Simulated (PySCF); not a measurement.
# C4H20MnN4O2 (+2): ligand-field states

Programs: PySCF 2.14.0, with routines of our own; each step states its level. All values are computed. Atoms count from 0.

### Step 1. The starting structure

31 atoms, charge 2, states of the metal's open shell are computed; geometry from: GFN2-xTB.

### Step 2. Ligand-field states: state-averaged CASSCF

The job: settings as JSON, then the geometry in Å.

```
{"job": {"kind": "lf", "basis": {"metal": "x2c-TZVPall", "ligand": "x2c-SVPall"}, "nevpt": true, "tol": 5}, "charge": 2, "metal": "Mn", "open_shell": "d5"}
Mn     0.000000     0.000000     0.000000
O     -0.025642    -0.003000     2.175606
H     -0.168306     0.766381     2.737094
H      0.303329    -0.704697     2.747275
O      0.003058     0.025694    -2.174718
H     -0.766321     0.168357    -2.736208
H      0.704756    -0.303278    -2.746386
N      2.087843     0.147063     0.022146
C      2.462424     1.509715    -0.391328
C      1.512626     2.479694     0.303956
N      0.139411     2.084411    -0.048788
H      2.416124     0.015564     0.981857
H      2.613064    -0.520268    -0.542833
H      3.500917     1.748593    -0.140319
H      2.341697     1.597174    -1.473359
H      1.639072     2.401219     1.386117
H      1.737407     3.509286     0.007232
H     -0.026899     2.376102    -1.015366
H     -0.513150     2.623059     0.520306
N     -2.084356    -0.139356     0.049673
C     -2.479637    -1.512572    -0.303070
C     -1.509659    -2.462369     0.392217
N     -0.147006    -2.087788    -0.021255
H     -2.376048     0.026954     1.016250
H     -2.623003     0.513203    -0.519423
H     -3.509230    -1.737354    -0.006347
H     -2.401161    -1.639021    -1.385230
H     -1.597120    -2.341641     1.474248
H     -1.748535    -3.500862     0.141210
H     -0.015506    -2.416070    -0.980966
H      0.520324    -2.613008     0.543726
```

Level: state-averaged CASSCF of the metal d shell, SC-NEVPT2 on the averaged canonical orbitals, state-interaction spin-orbit coupling.

The run is started by

```sh
OMP_NUM_THREADS=1 python lf_run.py task.json out
```

This one command runs all jobs of the session in turn.

Q: Estimate the wall time and peak memory of this first job on 1 thread of Arm Neoverse V1, shared host.

About 70 s, with a peak of 0.96 GiB.
